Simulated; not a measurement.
# Rh: candidate structures, part 2 of 4

2 trial structures of Rh are relaxed, then compared.

DFT PBE, scalar-relativistic, plane waves, PAW.

**4. Full relaxation (candidate A)**

The input, input.yaml:

```yaml
crystal:
  lattice:
    - [-2.3964995432, 2.3964995432, 1.358783595]
    - [2.3964995432, -2.3964995432, 1.358783595]
    - [2.3964995432, 2.3964995432, -1.358783595]
  atoms:
    - { symbol: Rh, position: [0.0, 0.0, 0.0] }
    - { symbol: Rh, position: [0.75, 0.25, 0.5] }
basis:
  ecutwfc: 420
kpoints:
  mp_grid: { grid: [24, 24, 24] }
hamiltonian:
  xc: pbe
scf:
  occupations: { method: gaussian, width: 0.1 }
output:
  forces: true
  stress: true
  eigenvalues: true
relax:
  adjacent_minimum: "off"
  f_tol: 0.01
  max_steps: 80
  cell: { stress_tol: 0.05 }
```

Log:

```text
Warning: RAYON_NUM_THREADS=1 ignored (pool sized by the plan → 1); use --threads N
Engine: dft, x86_64-unknown-linux-gnu
Pseudopotentials: kind: paw
Pseudopotential: Rh, paw, valence charge 17, recommended cutoff 420 eV (normal), Rh.paw
Functional definition: PBE
  parameter kappa = 0.804
  parameter beta = 0.06672455060314922
  exchange = pbe_x(kappa = kappa, mu = beta*pi^2/3)
  correlation = pbe_c(beta = beta)
Crystal: 2 atoms, lattice volume = 31.215 Å³
Basis set: ecut = 420 eV, 601 PW (Γ), exchange–correlation on 50×50×50 points (8 copies of the dense FFT grid, shifted against one another)
Bands: 21, of which v1, the nominal top of the filled ones, is band 17 counted from 1 (16 counted from 0)
Symmetry: 16 space group operations
Space group: I41/amd (ITA 141), of the structure as read, at distance tolerance 3.1e-5 Å
k-points: 1063 of 13824
Non-local potential: Rh, projectors of the file, l = 0: 3, l = 1: 2, l = 2: 2, l = 3: 1
PAW form: soft (Blöchl's): semilocal exchange-correlation on the pseudo side does not see the compensation charge
PAW one-centre angular grid: Rh, 590 points (default); XC on 64 Gauss nodes
Initial density: superposition of atomic densities (neutral atoms: chi_scale 0, normalization atom), corrected by the library's trained network
Initial wavefunctions: pseudopotential atomic-orbital guess
Functional: x = pbe(κ = 0.804, μ = 0.2195149727645171), c = pbe(β = 0.06672455060314922)
SCF iter   1: F=—  HF=-12804.690832 eV  |F-HF|=—  |Δ(HF+E_count)|=         —  Δρ=6.40e-3  dr2=5.21e-3  ethr=1.77e-3  ⟨swp⟩=4.9  Hψ=88366  notcnv=0
preconditioner: auto → Kerker (q_TF=auto, 2.767 Å⁻¹)  [metal: Δε(μ)=0.000 eV  Ē_g=6.614 eV  σ=0.100 eV  W_gap=0.00  n_scr=16 (ndim 8)  ℏωp=28.2 eV  f_vac=0.000  D(μ)=3.16/eV (n_scr^D=44)]
SCF iter   2: F=—  HF=-12804.692464 eV  |F-HF|=—  |Δ(HF+E_count)|=   1.63e-3  Δρ=3.33e-3  dr2=1.45e-3  ethr=1.53e-5  ⟨swp⟩=1.9  Hψ=39026  notcnv=0
SCF iter   3: F=—  HF=-12804.692485 eV  |F-HF|=—  |Δ(HF+E_count)|=   2.17e-5  Δρ=7.02e-4  dr2=8.46e-5  ethr=4.28e-6  ⟨swp⟩=1.1  Hψ=23026  notcnv=0
SCF iter   4: F=—  HF=-12804.692482 eV  |F-HF|=—  |Δ(HF+E_count)|=   3.09e-6  Δρ=1.36e-4  dr2=3.61e-6  ethr=2.49e-7  ⟨swp⟩=1.8  Hψ=27309  notcnv=0
SCF iter   5: F=—  HF=-12804.692482 eV  |F-HF|=—  |Δ(HF+E_count)|=   2.78e-7  Δρ=4.73e-5  dr2=3.45e-7  ethr=1.06e-8  ⟨swp⟩=2.1  Hψ=33645  notcnv=0
SCF iter   6: F=-12804.692483 eV  HF=-12804.692483 eV  |F-HF|=3.68e-9  |Δ(HF+E_count)|=   1.48e-7  Δρ=9.24e-6  dr2=1.01e-8  ethr=2.94e-10  ⟨swp⟩=4.3  Hψ=76603  notcnv=0
SCF 1 converged in 6 iterations: F = -12804.692483 eV  dr2 = 1.01e-8
relax step   1: F+E_penalty+E_count = -12804.69248264 eV  Δ(F+E_penalty+E_count) = +0.000e0 eV  max|allowed force component| = 0.000e0 eV/Å  Δτ_max = 0.0000 Å  P = -0.099 GPa  Ω = 31.215 Å³  (6 SCF iters, dr2 threshold 1.00e-7 eV, accepted)
Crystal: 2 atoms, lattice volume = 31.227 Å³
Basis set: ecut = 420 eV, 581 PW (Γ), exchange–correlation on 50×50×50 points (8 copies of the dense FFT grid, shifted against one another)
Initial density: handed on by an earlier stage of this run
Initial wavefunctions: those handed on with the density
iter 1 solved again at ethr=1.85e-7 eV; its pass at ethr=3.10e-3 eV (dr2=6.30e-5 eV) is discarded
SCF iter   1: F=—  HF=-12804.692740 eV  |F-HF|=—  |Δ(HF+E_count)|=         —  Δρ=3.26e-4  dr2=8.95e-6  ethr=1.85e-7  ⟨swp⟩=3.4  Hψ=128156  notcnv=0
SCF iter   2: F=—  HF=-12804.692740 eV  |F-HF|=—  |Δ(HF+E_count)|=   6.80e-7  Δρ=1.83e-4  dr2=3.42e-6  ethr=2.63e-8  ⟨swp⟩=1.0  Hψ=22323  notcnv=0
iter 3 did not close the SCF: its close was put off for the readings that it lacked (scf_convergence_deferred on its scf_iter line)
SCF iter   3: F=-12804.692741 eV  HF=-12804.692741 eV  |F-HF|=1.62e-8  |Δ(HF+E_count)|=   3.59e-7  Δρ=2.21e-5  dr2=1.12e-7  ethr=1.01e-8  ⟨swp⟩=1.7  Hψ=29255  notcnv=0
iter 4 did not close the SCF: its close was put off for the readings that it lacked (scf_convergence_deferred on its scf_iter line)
SCF iter   4: F=-12804.692741 eV  HF=-12804.692741 eV  |F-HF|=6.62e-10  |Δ(HF+E_count)|=   1.06e-9  Δρ=5.89e-6  dr2=3.33e-9  ethr=3.29e-10  ⟨swp⟩=2.3  Hψ=34394  notcnv=0
iter 5 did not close the SCF: its close was put off for the readings that it lacked (scf_convergence_deferred on its scf_iter line)
SCF iter   5: F=-12804.692741 eV  HF=-12804.692741 eV  |F-HF|=1.31e-10  |Δ(HF+E_count)|=  7.49e-10  Δρ=1.29e-6  dr2=2.31e-10  ethr=9.78e-12  ⟨swp⟩=1.0  Hψ=22889  notcnv=0
SCF iter   6: F=-12804.692741 eV  HF=-12804.692741 eV  |F-HF|=5.46e-12  |Δ(HF+E_count)|=  1.44e-10  Δρ=3.26e-7  dr2=1.48e-11  ethr=1.00e-12  ⟨swp⟩=1.0  Hψ=52466  notcnv=0
SCF 2 converged in 6 iterations: F = -12804.692741 eV  dr2 = 1.48e-11
relax step   2: F+E_penalty+E_count = -12804.69274074 eV  Δ(F+E_penalty+E_count) = -2.581e-4 eV  max|allowed force component| = 6.939e-18 eV/Å  Δτ_max = 0.0000 Å  P = -0.086 GPa  Ω = 31.227 Å³  energy of the carried Pulay correction = +8.065e-7 eV  (6 SCF iters, dr2 threshold 2.00e-7 eV, accepted)
Crystal: 2 atoms, lattice volume = 31.206 Å³
iter 1 solved again at ethr=3.55e-9 eV; its pass at ethr=3.10e-3 eV (dr2=1.21e-6 eV) is discarded
SCF iter   1: F=—  HF=-12804.692759 eV  |F-HF|=—  |Δ(HF+E_count)|=         —  Δρ=5.92e-5  dr2=9.01e-7  ethr=3.55e-9  ⟨swp⟩=3.3  Hψ=122236  notcnv=0
preconditioner: auto → Kerker (q_TF=auto, 2.768 Å⁻¹)  [metal: Δε(μ)=0.001 eV  Ē_g=6.618 eV  σ=0.100 eV  W_gap=0.00  n_scr=16 (ndim 8)  ℏωp=28.2 eV  f_vac=0.000  D(μ)=3.16/eV (n_scr^D=44)]
SCF iter   2: F=—  HF=-12804.692759 eV  |F-HF|=—  |Δ(HF+E_count)|=   4.96e-7  Δρ=3.20e-5  dr2=2.44e-7  ethr=2.65e-9  ⟨swp⟩=1.5  Hψ=26641  notcnv=0
iter 3 did not close the SCF: its close was put off for the readings that it lacked (scf_convergence_deferred on its scf_iter line)
SCF iter   3: F=-12804.692759 eV  HF=-12804.692759 eV  |F-HF|=6.91e-10  |Δ(HF+E_count)|=   3.25e-8  Δρ=6.15e-6  dr2=7.89e-9  ethr=7.16e-10  ⟨swp⟩=2.0  Hψ=30801  notcnv=0
iter 4 did not close the SCF: its close was put off for the readings that it lacked (scf_convergence_deferred on its scf_iter line)
SCF iter   4: F=-12804.692759 eV  HF=-12804.692759 eV  |F-HF|=4.37e-11  |Δ(HF+E_count)|=  2.18e-11  Δρ=1.06e-6  dr2=2.53e-10  ethr=2.32e-11  ⟨swp⟩=2.1  Hψ=34298  notcnv=0
iter 5 did not close the SCF: its close was put off for the readings that it lacked (scf_convergence_deferred on its scf_iter line)
SCF iter   5: F=-12804.692759 eV  HF=-12804.692759 eV  |F-HF|=3.64e-12  |Δ(HF+E_count)|=  8.37e-11  Δρ=2.37e-7  dr2=8.85e-12  ethr=1.00e-12  ⟨swp⟩=2.0  Hψ=40438  notcnv=0
SCF iter   6: F=-12804.692759 eV  HF=-12804.692759 eV  |F-HF|=1.82e-12  |Δ(HF+E_count)|=  3.64e-12  Δρ=6.40e-8  dr2=8.83e-13  ethr=1.00e-12  ⟨swp⟩=1.0  Hψ=48898  notcnv=0
SCF 3 converged in 6 iterations: F = -12804.692759 eV  dr2 = 8.83e-13
relax step   3: F+E_penalty+E_count = -12804.69275883 eV  Δ(F+E_penalty+E_count) = -1.810e-5 eV  max|allowed force component| = 4.857e-17 eV/Å  Δτ_max = 0.0000 Å  P = +0.039 GPa  Ω = 31.206 Å³  energy of the carried Pulay correction = +1.303e-5 eV  (6 SCF iters, dr2 threshold 5.64e-8 eV, accepted)
Initial wavefunctions: pseudopotential atomic-orbital guess (no wavefunctions were taken with the density)
iter 1 solved again at ethr=6.45e-8 eV; its pass at ethr=3.10e-3 eV (dr2=2.19e-5 eV) is discarded
SCF iter   1: F=—  HF=-12804.692744 eV  |F-HF|=—  |Δ(HF+E_count)|=         —  Δρ=5.09e-5  dr2=1.93e-8  ethr=6.45e-8  ⟨swp⟩=3.0  Hψ=147528  notcnv=0
SCF iter   2: F=—  HF=-12804.692746 eV  |F-HF|=—  |Δ(HF+E_count)|=   1.46e-6  Δρ=2.58e-5  dr2=4.69e-9  ethr=5.69e-11  ⟨swp⟩=2.0  Hψ=40530  notcnv=0
SCF iter   3: F=—  HF=-12804.692746 eV  |F-HF|=—  |Δ(HF+E_count)|=   5.72e-7  Δρ=1.45e-6  dr2=4.42e-11  ethr=1.38e-11  ⟨swp⟩=1.8  Hψ=25623  notcnv=0
iter 4 did not close the SCF: its close was put off for the readings that it lacked (scf_convergence_deferred on its scf_iter line)
SCF iter   4: F=-12804.692746 eV  HF=-12804.692746 eV  |F-HF|=5.46e-12  |Δ(HF+E_count)|=   1.65e-9  Δρ=1.60e-7  dr2=1.47e-12  ethr=1.00e-12  ⟨swp⟩=1.0  Hψ=22327  notcnv=0
iter 5 did not close the SCF: its close was put off for the readings that it lacked (scf_convergence_deferred on its scf_iter line)
SCF iter   5: F=-12804.692746 eV  HF=-12804.692746 eV  |F-HF|=0.00e0  |Δ(HF+E_count)|=  5.46e-12  Δρ=4.75e-8  dr2=3.76e-13  ethr=1.00e-12  ⟨swp⟩=1.0  Hψ=22323  notcnv=0
iter 6 did not close the SCF: its close was put off for the readings that it lacked (scf_convergence_deferred on its scf_iter line)
SCF iter   6: F=-12804.692746 eV  HF=-12804.692746 eV  |F-HF|=1.82e-12  |Δ(HF+E_count)|=  1.82e-12  Δρ=1.03e-8  dr2=1.80e-14  ethr=1.00e-12  ⟨swp⟩=1.0  Hψ=22323  notcnv=0
iter 7 did not close the SCF: its close was put off for the readings that it lacked (scf_convergence_deferred on its scf_iter line)
SCF iter   7: F=-12804.692746 eV  HF=-12804.692746 eV  |F-HF|=0.00e0  |Δ(HF+E_count)|=  1.82e-12  Δρ=2.82e-9  dr2=1.68e-15  ethr=1.00e-12  ⟨swp⟩=1.0  Hψ=22323  notcnv=0
SCF iter   8: F=-12804.692746 eV  HF=-12804.692746 eV  |F-HF|=3.64e-12  |Δ(HF+E_count)|=  1.82e-12  Δρ=8.44e-10  dr2=9.67e-17  ethr=1.00e-12  ⟨swp⟩=2.1  Hψ=63516  notcnv=0
SCF 4 converged in 8 iterations: F = -12804.692746 eV  dr2 = 9.67e-17
relax step   4: F+E_penalty+E_count = -12804.69274612 eV  Δ(F+E_penalty+E_count) = +1.271e-5 eV  max|allowed force component| = 3.469e-17 eV/Å  Δτ_max = 0.0000 Å  P = +0.040 GPa  Ω = 31.206 Å³  stress off target by 4.23e-2 GPa  SCF on the basis re-selected at this cell (its energy is not comparable with the rows above)  (8 SCF iters)
basis re-selected at this cell: Δ(F+E_penalty+E_count) = +1.271e-5 eV, ΔP = +0.001 GPa vs the last step (what re-selecting the basis moved, of the pressure what is left beyond the Pulay correction that the steps carried, after the strain that the cell walked since its last selection, with what the two solves' SCF thresholds leave and, on support functions, any second-order correction that the steps lacked; it is no measure of the basis error at this ecutwfc). This SCF's stress stands 4.23e-2 GPa from its target on what of the cell is left free (relax.cell.stress_tol is 5.00e-2 GPa) and its largest allowed force component is 3.47e-17 eV/Å (relax.f_tol is 1.00e-2 eV/Å): within both
SCF converged after 8 iterations
Free energy (F): -12804.692746 eV
Harris-Foulkes:  -12804.692746 eV  (|F-HF|=3.64e-12)
Internal energy: -12804.676948 eV  (E = F + TS)
E sigma→0 (E₀):  -12804.684847 eV
Entropy (-TS):   -0.015798 eV (-7.899 meV/atom)
Fermi energy:    19.075251 eV
--- Per-component energies (eV) ---
  E_band       = -270.600719
  E_kinetic    = 1145.634575
  E_local      = -3545.139569  (includes V_loc(G=0)·N_el)
  E_nonlocal   = 712.762752
  E_hartree    = 1257.686435
  E_xc         = -442.128676
  E_vxc        = -554.828945  (∫ρ·V_xc dr)
  E_paw        = -7175.225242  (= ΣΔE_a)
  E_vpaw       = -544.404220  (= ΣTr[D̂ρ^β])
  E_aug_tail   = 0.001818  (compensation charges beyond the density's cutoff)
  E_ewald      = -4758.269041
  E_smearing   = -0.015798  (= −TS)
  E_closure    = 0.000000  (closes the sum)
  Σ components = -12804.692746   (vs F -12804.692746, Δ=0.00e0)
--- Forces (eV/Å), atoms counted from 1 ---
  atom   1  Rh    -0.00000000     0.00000000    -0.00000000
  atom   2  Rh     0.00000000     0.00000000     0.00000000
  max |Σ_I F_I| component: 4.16e-17 eV/Å
--- Stress (GPa, compression-positive) ---
        0.042328       0.000000      -0.000000
        0.000000       0.042328       0.000000
       -0.000000       0.000000       0.034537
  P = ⅓ Tr σ = 0.0397 GPa (0.397 kbar)
--- Band table (eV; the first three rows and the last of 1063) ---
  k-point 0: bands = ["-59.4769", "-59.2741", "-27.6509", "-27.6509", "-27.0270", "-27.0118", "-26.9662", "-26.9662", "12.0541", "13.4114", "14.2628", "15.2563", "15.6983", "18.0393", "18.0393", "18.1186", "18.1186", "19.9940", "20.9822", "25.9274", "25.9274"]
  k-point 1: bands = ["-59.4760", "-59.2750", "-27.6485", "-27.6484", "-27.0326", "-27.0113", "-26.9696", "-26.9636", "12.0830", "13.4316", "14.2751", "15.2450", "15.6836", "18.0356", "18.0532", "18.1303", "18.1347", "19.9735", "20.9136", "25.7893", "26.0277"]
  k-point 2: bands = ["-59.4734", "-59.2776", "-27.6416", "-27.6407", "-27.0471", "-27.0100", "-26.9795", "-26.9579", "12.1692", "13.4916", "14.3120", "15.2126", "15.6421", "18.0225", "18.0927", "18.1650", "18.1800", "19.9130", "20.7261", "25.4044", "26.3110"]
  k-point 1062: bands = ["-59.3742", "-59.3742", "-27.7587", "-27.7587", "-27.0226", "-27.0226", "-26.8894", "-26.8894", "14.4279", "14.4279", "15.5143", "15.5143", "17.7743", "17.7743", "18.3204", "18.3204", "18.4327", "18.4327", "19.4402", "19.4402", "26.0387"]
--- Relaxed structure (3 steps of the walk, 3 accepted, 1 SCFs on fresh bases) ---
  F+E_penalty+E_count = -12804.69274612 eV   max|allowed force component| = 3.469e-17 eV/Å   (the final SCF, on the basis selected at the relaxed cell)
  cell:  # Å, volume = 31.2060 Å³
    - [-2.3931169026094645, 2.3931169026094645, 1.3622311076075595]
    - [2.3931169026094645, -2.3931169026094645, 1.3622311076075595]
    - [2.3931169026094645, 2.3931169026094645, -1.3622311076075595]
  atoms:
    - { symbol: Rh, position: [6.278460487596926e-37, -3.161734110095353e-71, 6.278460487596926e-37] }
    - { symbol: Rh, position: [0.75, 0.25000000000000006, 0.5] }
```

Run time: 1.7 min. Hardware: 1 thread of an x86-64 CPU, shared host; peak memory 0.94 GiB.

Step by step:

| step | energy from step 1 (eV/cell) | largest force component (eV/Å) | pressure (GPa) | volume (Å³) |
| --- | --- | --- | --- | --- |
| 1 | 0.0000 | 0.0000 | -0.10 | 31.22 |
| 2 | -0.0003 | 0.0000 | -0.09 | 31.23 |
| 3 | -0.0003 | 0.0000 | 0.04 | 31.21 |
| 4 | -0.0003 | 0.0000 | 0.04 | 31.21 |

Step 1 is the start. Step 4 repeats the geometry before it on a plane-wave basis chosen anew for that cell, so its energy need not be comparable with the rows above.

Lengths and angles in the start's conventional setting:

|  | before | after | change |
| --- | --- | --- | --- |
| a (Å) | 4.793 | 4.786 | -0.1 % |
| b (Å) | 4.793 | 4.786 | -0.1 % |
| c (Å) | 2.718 | 2.724 | +0.3 % |
| volume (Å³/atom) | 15.61 | 15.60 | 0.0 % |
| shortest distance (Å) | 2.491 | 2.488 | -0.1 % |
| space group (0.01 Å) | I4_1/amd | I4_1/amd | same |

Forces and stress were held to the start's 16 operations: a distortion of lower symmetry was not tested.

**5. Candidate B: diamond type (Fd-3m, No. 227)**

Symmetry: Fd-3m, No. 227, cubic system. Conventional cell: a = 5.013 Å, b = 5.013 Å, c = 5.013 Å, α = 90.00°, β = 90.00°, γ = 90.00°. Rh (site symmetry -43m) is surrounded by 4 Rh at 2.17 Å.

```cif
data_structure
_symmetry_space_group_name_H-M 'Fd-3m:1'
_symmetry_Int_Tables_number 227
_cell_length_a 5.0129
_cell_length_b 5.0129
_cell_length_c 5.0129
_cell_angle_alpha 90.000
_cell_angle_beta 90.000
_cell_angle_gamma 90.000
_cell_volume 125.97
loop_
_atom_site_label
_atom_site_type_symbol
_atom_site_symmetry_multiplicity
_atom_site_Wyckoff_symbol
_atom_site_fract_x
_atom_site_fract_y
_atom_site_fract_z
_atom_site_occupancy
Rh1 Rh 8 a 0.50000 0.00000 0.50000 1
```

**6. Quick check of gap, pressure and forces (candidate B)**

The input, input.yaml:

```yaml
crystal:
  lattice:
    - [0.0, 2.5064467049, 2.5064467049]
    - [2.5064467049, 0.0, 2.5064467049]
    - [2.5064467049, 2.5064467049, 0.0]
  atoms:
    - { symbol: Rh, position: [0.5, 0.5, 0.5] }
    - { symbol: Rh, position: [0.75, 0.75, 0.75] }
basis:
  ecutwfc: 420
kpoints:
  mp_grid: { grid: [6, 6, 6] }
hamiltonian:
  xc: pbe
scf:
  occupations: { method: gaussian, width: 0.1 }
  lower_state_search: "off"
output:
  forces: true
  stress: true
  eigenvalues: true
```

Log, cut to the lines that bear on the results:

```text
Warning: RAYON_NUM_THREADS=1 ignored (pool sized by the plan → 1); use --threads N
[...]
[... 3 set-up lines as earlier in the session ...]
[...]
Crystal: 2 atoms, lattice volume = 31.492 Å³
Basis set: ecut = 420 eV, 609 PW (Γ), exchange–correlation on 48×48×48 points (8 copies of the dense FFT grid, shifted against one another)
[...]
Entropy (-TS):   -0.007234 eV (-3.617 meV/atom)
Fermi energy:    19.568618 eV
[...]
--- Forces (eV/Å), atoms counted from 1 ---
  atom   1  Rh    -0.00000000     0.00000000    -0.00000000
  atom   2  Rh     0.00000000     0.00000000     0.00000000
[...]
--- Stress (GPa, compression-positive) ---
       74.367917      -0.000000      -0.000000
       -0.000000      74.367917      -0.000000
        0.000000      -0.000000      74.367917
  P = ⅓ Tr σ = 74.3679 GPa (743.679 kbar)
--- Band table (eV; the first three rows and the last of 16) ---
[... band rows left out ...]
[...]
```

Wall time 0.59 s (1 thread of an x86-64 CPU, shared host); peak memory 0.4 GiB.

From the probe: pressure 74.4 GPa, largest force 0.00 eV/Å, gap on this mesh none (metal). With stress or forces this large, a rough relaxation on a coarse mesh goes ahead of the careful one.

(Continued in part 3 of 4.)
